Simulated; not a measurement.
# YbO (WC type): how the settings move a single-point run

How sensitive is a single-point run of YbO (WC type) to its settings? A reference run comes first, then four runs with altered input.

Program: an electronic-structure code. Level of theory: reference: DFT PBEsol, scalar-relativistic, plane waves, PAW. These are calculated values, not measurements.

### Step 1. The starting structure

Symmetry: P-6m2, No. 187, hexagonal system. Conventional cell: a = 3.248 Å, b = 3.248 Å, c = 2.985 Å, α = 90.00°, β = 90.00°, γ = 120.00°. Around Yb (site symmetry -6m2) lie 6 O at 2.40 Å. O (site symmetry -6m2) has 6 Yb at 2.40 Å as nearest neighbours.

As a file:

```xyz
2
Lattice="3.2480 0.0000 0.0000 -1.6240 2.8129 0.0000 0.0000 0.0000 2.9848" Properties=species:S:1:pos:R:3 pbc="T T T"
Yb    0.0000    0.0000    0.0000
O     1.6240    0.9376    1.4924
```

### Step 2. Baseline

File input.yaml:

```yaml
crystal:
  lattice:
    - [3.2480032795, 0.0, 0.0]
    - [-1.6240016397, 2.8128533516, 0.0]
    - [0.0, 0.0, 2.9847533672]
  atoms:
    - { symbol: Yb, position: [0.0, 0.0, 0.0] }
    - { symbol: O, position: [0.6666666667, 0.3333333333, 0.5] }
basis:
  ecutwfc: 420
  ecutrho_ratio: 4
kpoints:
  mp_grid: { grid: [12, 12, 10] }
  band_path:
    path:
      - [[0.0, 0.0, 0.0], [0.5, 0.0, 0.0], [0.33333333, 0.33333333, 0.0], [0.0, 0.0, 0.0], [0.0, 0.0, 0.5], [0.5, 0.0, 0.5], [0.33333333, 0.33333333, 0.5], [0.0, 0.0, 0.5]]
      - [[0.5, 0.0, 0.5], [0.5, 0.0, 0.0]]
      - [[0.33333333, 0.33333333, 0.5], [0.33333333, 0.33333333, 0.0]]
    npoints: 14
hamiltonian:
  xc: pbesol
scf:
  occupations: { method: gaussian, width: 0.05 }
  n_extra_bands: 12
output:
  forces: true
  stress: true
  eigenvalues: true
  populations: true
  hubbard: { sites: [{ species: Yb, l: f }] }
  dos: { projected: true, de: 0.02, nscf_kmesh: { grid: [18, 18, 15] } }
  bader: false
  write_density: true
  write_potential: true
  elf: true
  volumetric_format: npy
```

Run with:

```sh
$ dft run input.yaml --threads 4 --pin off --max-ram 4096MiB --backend cpu --events-out ev --progress --plain --runs-dir out
```

### Step 3. Variant: mp_grid.grid [10, 10, 8], occupations.method fermi_dirac, occupations.width 0.005, n_extra_bands 32

File input.yaml:

```yaml
crystal:
  lattice:
    - [3.248003279487, -2.886746143997e-11, 0.0]
    - [-1.624001639719, 2.812853351626, 0.0]
    - [0.0, 0.0, 2.9847533672]
  atoms:
    - { symbol: Yb, position: [-3.700743415525e-17, 0.0, 0.0] }
    - { symbol: O, position: [0.6666666666667, 0.3333333333333, 0.5] }
basis:
  ecutwfc: 420
  ecutrho_ratio: 4
kpoints:
  mp_grid: { grid: [10, 10, 8] }
hamiltonian:
  xc: pbesol
scf:
  occupations: { method: fermi_dirac, width: 0.005 }
  n_extra_bands: 32
output:
  forces: true
  stress: true
```

### Step 4. Again, with symmetry.detect false, preconditioner local_kerker

File input.yaml:

```yaml
crystal:
  lattice:
    - [3.248003279487, -2.886746143997e-11, 0.0]
    - [-1.624001639719, 2.812853351626, 0.0]
    - [0.0, 0.0, 2.9847533672]
  atoms:
    - { symbol: Yb, position: [-3.700743415525e-17, 0.0, 0.0] }
    - { symbol: O, position: [0.6666666666667, 0.3333333333333, 0.5] }
  symmetry: { detect: false }
basis:
  ecutwfc: 420
  ecutrho_ratio: 4
kpoints:
  mp_grid: { grid: [12, 12, 10] }
hamiltonian:
  xc: pbesol
scf:
  occupations: { method: gaussian, width: 0.05 }
  mixing: { preconditioner: local_kerker }
output:
  forces: true
  stress: true
```

### Step 5. Again, with preconditioner resta

File input.yaml:

```yaml
crystal:
  lattice:
    - [3.248003279487, -2.886746143997e-11, 0.0]
    - [-1.624001639719, 2.812853351626, 0.0]
    - [0.0, 0.0, 2.9847533672]
  atoms:
    - { symbol: Yb, position: [-3.700743415525e-17, 0.0, 0.0] }
    - { symbol: O, position: [0.6666666666667, 0.3333333333333, 0.5] }
basis:
  ecutwfc: 420
  ecutrho_ratio: 4
kpoints:
  mp_grid: { grid: [12, 12, 10] }
hamiltonian:
  xc: pbesol
scf:
  occupations: { method: gaussian, width: 0.05 }
  mixing: { preconditioner: resta }
output:
  forces: true
  stress: true
```

### Step 6. Changing settings: dr2_threshold 1.0e-11, preconditioner none

File input.yaml:

```yaml
crystal:
  lattice:
    - [3.248003279487, -2.886746143997e-11, 0.0]
    - [-1.624001639719, 2.812853351626, 0.0]
    - [0.0, 0.0, 2.9847533672]
  atoms:
    - { symbol: Yb, position: [-3.700743415525e-17, 0.0, 0.0] }
    - { symbol: O, position: [0.6666666666667, 0.3333333333333, 0.5] }
basis:
  ecutwfc: 420
  ecutrho_ratio: 4
kpoints:
  mp_grid: { grid: [12, 12, 10] }
hamiltonian:
  xc: pbesol
scf:
  occupations: { method: gaussian, width: 0.05 }
  convergence: { dr2_threshold: 1.0e-11 }
  mixing: { preconditioner: none }
output:
  forces: true
  stress: true
```

**Question.** What will these runs give? Wanted: for each run, ending; energy change; pressure; gap; force.

**Answer**, as computed:

```
                                                                                                   run     ending        energy change  pressure (GPa)  gap (eV)  force (eV/Å)  cycles               time
                                                                                             reference  converged                    0             0.0      0.00          0.00       7  15 s (other work)
1: mp_grid.grid [10, 10, 8], occupations.method fermi_dirac, occupations.width 0.005, n_extra_bands 32  converged  +0.2 meV/atom (σ→0)             0.0      0.00          0.00       8              3.3 s
                                                 2: symmetry.detect false, preconditioner local_kerker  converged         0.0 meV/atom             0.0      0.00          0.00       9               21 s
                                                                               3: preconditioner resta  converged         0.0 meV/atom             0.0      0.00          0.00       9              3.4 s
                                                         4: dr2_threshold 1.0e-11, preconditioner none  converged         0.0 meV/atom             0.0      0.00          0.00      11                4 s
```

Times don't compare one to one where runs were asked for different outputs or read a saved state (see the inputs); cycles count all SCF loops of a run, searches for a lower state included, where those made up much of it.

Residual by cycle in the longest SCF loop of each run; runs are numbered as in the table. The quantity is the density residual dr2, in eV.

```
cycle  reference   run 1   run 2   run 3    run 4
    1      0.076  0.0756  0.0761  0.0761   0.0761
    2     0.0326  0.0343  0.0233  0.0659   0.0659
    3     2.9e-4  4.9e-4  0.0728  0.0203   0.0442
    4     8.2e-5  1.4e-4  4.2e-4  7.8e-4  0.00146
    5     2.7e-6  4.8e-5  1.0e-4  5.6e-5   7.1e-5
    6     4.0e-8  8.4e-7  2.4e-6  1.1e-5   3.3e-5
    7     2.9e-9  7.6e-8  2.5e-7  8.2e-7   3.7e-6
    8          -  1.4e-9  2.0e-7  3.8e-7   7.9e-8
    9          -       -  4.0e-8  3.7e-9  2.6e-10
   10          -       -       -       -  5.0e-11
   11          -       -       -       -  1.2e-12
```

Among the runs that keep the physical model, «mp_grid.grid [10, 10, 8], occupations.method fermi_dirac, occupations.width 0.005, n_extra_bands 32» moves the energy most (+0.2 meV/atom). Of the variants the dearest is «symmetry.detect false, preconditioner local_kerker» (21 s), the cheapest «mp_grid.grid [10, 10, 8], occupations.method fermi_dirac, occupations.width 0.005, n_extra_bands 32» (3.3 s), on a shared host. The sound run leaves spin out although Yb can carry a moment, so its state need not be the lowest.

Cost: 5 timed runs behind this (inputs of 2 atoms) needed 3.3 to 21 s of wall time each (median 4 s), on 4 threads (processor not recorded). Among them: PBEsol single point, 9 s. The program was a development build.
